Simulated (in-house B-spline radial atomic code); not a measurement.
# Fr⁸⁶⁺: isotopes

What do the measured radii and masses of the isotopes do to the energy of Fr⁸⁶⁺?

Method: Dirac-Hartree-Fock, average of configuration, Fermi nucleus, basis-set limit. Code: in-house B-spline radial atomic code version 1.

## Step 1: What is computed

| Quantity | Value |
| --- | --- |
| element | francium (Z = 87) |
| charge | +86 |
| electrons | 1 |
| configuration | 1s1 |
| Hamiltonian | Dirac-Coulomb |
| nucleus | Fermi, rms radius 5.551 fm |

The run's settings:

```ini
Z = 87
electrons = 1.0
configuration = 1s1
hamiltonian = dirac
method = hf
spin_polarised = False
nucleus = fermi
rms_radius = 5.5505
mass_number = 202
atomic_mass = 202.003329637
speed_of_light = 137.035999084
```

The reference is known from an earlier run: -4265.855257 hartree (electron-nucleus part -9761.2455, recoil term 0.01158477) in all. Up to eight levels, counted from the top:

| orbital | occupation | energy (eV) | <r> (bohr) |
| --- | --- | --- | --- |
| 1s1/2 | 1 | -116079.8 | 0.01465 |

## Step 2: Mass number 203

The run's settings:

```ini
Z = 87
electrons = 1.0
configuration = 1s1
hamiltonian = dirac
method = hf
spin_polarised = False
nucleus = fermi
rms_radius = 5.556
mass_number = 203
atomic_mass = 203.000940867
speed_of_light = 137.035999084
```

Results of the run (chosen fields of its result record, rounded):

```text
{
  "status": "converged",
  "iterations": 2,
  "energy [hartree]": {"total": -4265.84904911, "kinetic": 5495.34731121, "nuclear": -9761.19636032, "coulomb": -7.1054273576e-15},
  "qed [hartree]": {"self_energy": 10.44744, "uehling": -2.539126, "wichmann_kroll": 0.1262329},
  "recoil [hartree]": 0.01152782,
  "total_with_corrections [hartree]": -4257.80297278,
  "orbitals [hartree, bohr; first row names the columns]": [
    ["name", "occ", "eps", "<r>"],
    ["1s1/2", 1.0, -4265.8490491, 0.014645]
  ],
  "sum_r [bohr^k]": {"-1": 112.2352, "1": 0.01464503, "2": 0.0002986462},
  "energy_minus_base [hartree]": 0.00620801058,
  "energy_minus_base_with_corrections [hartree]": 0.0062427188
}
```

It took 0.13 s on 1 thread, shared host.

energy_minus_base is the energy less that of the reference run.

## Step 3: Mass number 205

The run's settings:

```ini
Z = 87
electrons = 1.0
configuration = 1s1
hamiltonian = dirac
method = hf
spin_polarised = False
nucleus = fermi
rms_radius = 5.5609
mass_number = 205
atomic_mass = 204.998593854
speed_of_light = 137.035999084
```

Results of the run:

```text
{
  "status": "converged",
  "iterations": 2,
  "energy [hartree]": {"total": -4265.8435157, "kinetic": 5495.30907489, "nuclear": -9761.15259059, "coulomb": 7.1054273576e-15},
  "qed [hartree]": {"self_energy": 10.44744, "uehling": -2.539043, "wichmann_kroll": 0.1262314},
  "recoil [hartree]": 0.01141547,
  "total_with_corrections [hartree]": -4257.79747006,
  "orbitals [hartree, bohr; first row names the columns]": [
    ["name", "occ", "eps", "<r>"],
    ["1s1/2", 1.0, -4265.8435157, 0.014645]
  ],
  "sum_r [bohr^k]": {"-1": 112.2347, "1": 0.01464505, "2": 0.000298647},
  "energy_minus_base [hartree]": 0.0117414201,
  "energy_minus_base_with_corrections [hartree]": 0.0117454416
}
```

Run time: 0.13 s. Hardware: 1 thread, shared host.

## Step 4: Mass number 207

The run's settings:

```ini
Z = 87
electrons = 1.0
configuration = 1s1
hamiltonian = dirac
method = hf
spin_polarised = False
nucleus = fermi
rms_radius = 5.572
mass_number = 207
atomic_mass = 206.99694145
speed_of_light = 137.035999084
```

Results of the run:

```text
{
  "status": "converged",
  "iterations": 2,
  "energy [hartree]": {"total": -4265.83097165, "kinetic": 5495.22241467, "nuclear": -9761.05338632},
  "qed [hartree]": {"self_energy": 10.44744, "uehling": -2.538854, "wichmann_kroll": 0.1262278},
  "recoil [hartree]": 0.01130524,
  "total_with_corrections [hartree]": -4257.78485124,
  "orbitals [hartree, bohr; first row names the columns]": [
    ["name", "occ", "eps", "<r>"],
    ["1s1/2", 1.0, -4265.8309716, 0.014645]
  ],
  "sum_r [bohr^k]": {"-1": 112.2337, "1": 0.0146451, "2": 0.0002986489},
  "energy_minus_base [hartree]": 0.0242854685,
  "energy_minus_base_with_corrections [hartree]": 0.0243642653
}
```

Run time: 0.13 s. Hardware: 1 thread, shared host.

## Step 5: Mass number 208

The run's settings:

```ini
Z = 87
electrons = 1.0
configuration = 1s1
hamiltonian = dirac
method = hf
spin_polarised = False
nucleus = fermi
rms_radius = 5.5729
mass_number = 208
atomic_mass = 207.997139082
speed_of_light = 137.035999084
```

Results of the run:

```text
{
  "status": "converged",
  "iterations": 2,
  "energy [hartree]": {"total": -4265.82995401, "kinetic": 5495.21538554, "nuclear": -9761.04533955, "coulomb": -2.84217094304e-14},
  "qed [hartree]": {"self_energy": 10.44744, "uehling": -2.538839, "wichmann_kroll": 0.1262276},
  "recoil [hartree]": 0.01125087,
  "total_with_corrections [hartree]": -4257.78387296,
  "orbitals [hartree, bohr; first row names the columns]": [
    ["name", "occ", "eps", "<r>"],
    ["1s1/2", 1.0, -4265.829954, 0.014645]
  ],
  "sum_r [bohr^k]": {"-1": 112.2336, "1": 0.01464511, "2": 0.000298649},
  "energy_minus_base [hartree]": 0.0253031115,
  "energy_minus_base_with_corrections [hartree]": 0.0253425445
}
```

Wall time 0.13 s (1 thread, shared host).

## Step 6: Mass number 209

The run's settings:

```ini
Z = 87
electrons = 1.0
configuration = 1s1
hamiltonian = dirac
method = hf
spin_polarised = False
nucleus = fermi
rms_radius = 5.5799
mass_number = 209
atomic_mass = 208.995939701
speed_of_light = 137.035999084
```

Results of the run:

```text
{
  "status": "converged",
  "iterations": 2,
  "energy [hartree]": {"total": -4265.82203615, "kinetic": 5495.16070106, "nuclear": -9760.98273721, "coulomb": 1.42108547152e-14},
  "qed [hartree]": {"self_energy": 10.44744, "uehling": -2.53872, "wichmann_kroll": 0.1262253},
  "recoil [hartree]": 0.01119708,
  "total_with_corrections [hartree]": -4257.7758922,
  "orbitals [hartree, bohr; first row names the columns]": [
    ["name", "occ", "eps", "<r>"],
    ["1s1/2", 1.0, -4265.8220361, 0.014645]
  ],
  "sum_r [bohr^k]": {"-1": 112.233, "1": 0.01464514, "2": 0.0002986502},
  "energy_minus_base [hartree]": 0.0332209686,
  "energy_minus_base_with_corrections [hartree]": 0.0333233039
}
```

It took 0.13 s on 1 thread, shared host.

## Step 7: Mass number 210

The run's settings:

```ini
Z = 87
electrons = 1.0
configuration = 1s1
hamiltonian = dirac
method = hf
spin_polarised = False
nucleus = fermi
rms_radius = 5.5818
mass_number = 210
atomic_mass = 209.996410596
speed_of_light = 137.035999084
```

Results of the run:

```text
{
  "status": "converged",
  "iterations": 2,
  "energy [hartree]": {"total": -4265.81988614, "kinetic": 5495.14585403, "nuclear": -9760.96574017, "coulomb": -2.84217094304e-14},
  "qed [hartree]": {"self_energy": 10.44744, "uehling": -2.538688, "wichmann_kroll": 0.1262247},
  "recoil [hartree]": 0.01114373,
  "total_with_corrections [hartree]": -4257.77376387,
  "orbitals [hartree, bohr; first row names the columns]": [
    ["name", "occ", "eps", "<r>"],
    ["1s1/2", 1.0, -4265.8198861, 0.014645]
  ],
  "sum_r [bohr^k]": {"-1": 112.2328, "1": 0.01464515, "2": 0.0002986505},
  "energy_minus_base [hartree]": 0.0353709741,
  "energy_minus_base_with_corrections [hartree]": 0.0354516338
}
```

Wall time 0.13 s (1 thread, shared host).

## Step 8: Mass number 211

The run's settings:

```ini
Z = 87
electrons = 1.0
configuration = 1s1
hamiltonian = dirac
method = hf
spin_polarised = False
nucleus = fermi
rms_radius = 5.5882
mass_number = 211
atomic_mass = 210.995555189
speed_of_light = 137.035999084
```

Results of the run:

```text
{
  "status": "converged",
  "iterations": 2,
  "energy [hartree]": {"total": -4265.81264128, "kinetic": 5495.09583005, "nuclear": -9760.90847133, "coulomb": -2.13162820728e-14},
  "qed [hartree]": {"self_energy": 10.44744, "uehling": -2.538579, "wichmann_kroll": 0.1262227},
  "recoil [hartree]": 0.01109094,
  "total_with_corrections [hartree]": -4257.76646509,
  "orbitals [hartree, bohr; first row names the columns]": [
    ["name", "occ", "eps", "<r>"],
    ["1s1/2", 1.0, -4265.8126413, 0.014645]
  ],
  "sum_r [bohr^k]": {"-1": 112.2322, "1": 0.01464518, "2": 0.0002986516},
  "energy_minus_base [hartree]": 0.0426158389,
  "energy_minus_base_with_corrections [hartree]": 0.0427504123
}
```

Run time: 0.13 s. Hardware: 1 thread, shared host.

## Step 9: Mass number 212

The run's settings:

```ini
Z = 87
electrons = 1.0
configuration = 1s1
hamiltonian = dirac
method = hf
spin_polarised = False
nucleus = fermi
rms_radius = 5.5915
mass_number = 212
atomic_mass = 211.99622542
speed_of_light = 137.035999084
```

Results of the run:

```text
{
  "status": "converged",
  "iterations": 2,
  "energy [hartree]": {"total": -4265.808904, "kinetic": 5495.07002867, "nuclear": -9760.87893266, "coulomb": -1.42108547152e-14},
  "qed [hartree]": {"self_energy": 10.44744, "uehling": -2.538523, "wichmann_kroll": 0.1262216},
  "recoil [hartree]": 0.01103858,
  "total_with_corrections [hartree]": -4257.76272514,
  "orbitals [hartree, bohr; first row names the columns]": [
    ["name", "occ", "eps", "<r>"],
    ["1s1/2", 1.0, -4265.808904, 0.014645]
  ],
  "sum_r [bohr^k]": {"-1": 112.2319, "1": 0.01464519, "2": 0.0002986521},
  "energy_minus_base [hartree]": 0.0463531232,
  "energy_minus_base_with_corrections [hartree]": 0.0464903574
}
```

It took 0.13 s on 1 thread, shared host.

## Step 10: Mass number 213

The run's settings:

```ini
Z = 87
electrons = 1.0
configuration = 1s1
hamiltonian = dirac
method = hf
spin_polarised = False
nucleus = fermi
rms_radius = 5.5977
mass_number = 213
atomic_mass = 212.99618441
speed_of_light = 137.035999084
```

Results of the run:

```text
{
  "status": "converged",
  "iterations": 2,
  "energy [hartree]": {"total": -4265.80187939, "kinetic": 5495.02153907, "nuclear": -9760.82341846},
  "qed [hartree]": {"self_energy": 10.44744, "uehling": -2.538418, "wichmann_kroll": 0.1262197},
  "recoil [hartree]": 0.01098674,
  "total_with_corrections [hartree]": -4257.755649,
  "orbitals [hartree, bohr; first row names the columns]": [
    ["name", "occ", "eps", "<r>"],
    ["1s1/2", 1.0, -4265.8018794, 0.014645]
  ],
  "sum_r [bohr^k]": {"-1": 112.2313, "1": 0.01464522, "2": 0.0002986532},
  "energy_minus_base [hartree]": 0.053377724,
  "energy_minus_base_with_corrections [hartree]": 0.0535664989
}
```

It took 0.13 s on 1 thread, shared host.

## Step 11: The shifts

All values are changes from the reference run; energy changes under 1e-04 eV count as noise.

| change | rms radius (fm) | δ<r²> (fm²) | Δ total energy (eV) | Δ recoil term, not in the total or the levels (eV) | Δ 1s1/2 level (eV) |
| --- | --- | --- | --- | --- | --- |
| mass number 203 | 5.5560 | +0.061 | +0.1689 | -0.00155 | +0.1689 |
| mass number 205 | 5.5609 | +0.116 | +0.3195 | -0.004607 | +0.3195 |
| mass number 207 | 5.5720 | +0.239 | +0.6608 | -0.007606 | +0.6608 |
| mass number 208 | 5.5729 | +0.249 | +0.6885 | -0.009086 | +0.6885 |
| mass number 209 | 5.5799 | +0.327 | +0.904 | -0.01055 | +0.904 |
| mass number 210 | 5.5818 | +0.348 | +0.9625 | -0.012 | +0.9625 |
| mass number 211 | 5.5882 | +0.420 | +1.16 | -0.01344 | +1.16 |
| mass number 212 | 5.5915 | +0.457 | +1.261 | -0.01486 | +1.261 |
| mass number 213 | 5.5977 | +0.526 | +1.452 | -0.01627 | +1.452 |

**Reading.** The total energy moves by 2760 meV for each fm² of δ<r²> (from mass number 213): a larger nucleus binds the s electrons less. For that pair the recoil (mass) term changes by 0.016 eV against 1.5 eV from size, so size rules the shift. The recoil term is approximate.
